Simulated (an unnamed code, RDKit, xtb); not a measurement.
# Isomers of C5H11NS, a sample narrowed down

Which of a sample of isomers of C5H11NS is the most stable in the gas at 298.15 K, and what are its properties? The sample is small against all isomers, and the most stable one of this formula need not be in it.

The funnel: GFN2-xTB relaxations, single points with a density functional, relaxations at PBE-D3(BJ)/def2-SVP, harmonic vibrations (at GFN2-xTB), and a last energy at a higher level. All values are calculated.

**1. Possible bonding patterns**

Isomers were taken from a list of plausible structures; this is a sample, not all of them. That gives 14 candidates.

```
label                      SMILES     spin
 c220                CCC(=S)N(C)C  singlet
 c397        N[C@H]1C[C@@H](CS)C1  singlet
 c435            C/N=C/[C@H](C)CS  singlet
 c443  C[C@@H](N)[C@@H]1C[C@@H]1S  singlet
 c452   C[C@@H](N)[C@@H]1C[C@H]1S  singlet
 c525                  C/N=C\CCCS  singlet
 c539                CS/C=C/N(C)C  singlet
 c659              C=NCC[C@H](C)S  singlet
 c729                C=C(SC)N(C)C  singlet
 c773              C=N[C@H](C)CSC  singlet
 c775              C=C[C@H](N)CCS  singlet
 c789                    C=NCCSCC  singlet
 c815                  CCC(=S)CCN  singlet
 c927              CSC[C@H](C)C=N  singlet
```

Candidates are built by distance geometry, with a force field where one applies, in up to four conformers (letters a to d).

Q: Predict the outcome of this search (final energies at CCSD(T)/def2-SVP + MP2/def2-TZVPP - MP2/def2-SVP).

| quantity | value |
| --- | --- |
| lowest structure found | CCC(=S)N(C)C, singlet |
| next finalist | C/N=C/[C@H](C)CS, singlet, 3.8 kcal/mol higher in G |
| share at equilibrium, among the finalists | 99.8 % |

The search ends on `CCC(=S)N(C)C`. The margin of 3.8 kcal/mol over the next finalist is beyond the usual error of the last level; it says nothing of structures that weren't ranked. GFN2-xTB, r2SCAN-D4/def2-SVP, PBE-D3(BJ)/def2-SVP, HF/def2-SVP and MP2/def2-SVP already put its bonding pattern lowest among the structures in one piece; HF/STO-3G favours the singlet N[C@H]1C[C@@H](CS)C1 (c397c, not a finalist). 26 minima inside the window were never screened. The search is not exhaustive (a finite list of starts, one conformer a finalist), so a lower isomer can't be ruled out. Only 14 drawn patterns were tried, so whole families of isomers are missing, and the result ranks this sample alone.

One program was a development build of the unnamed code.
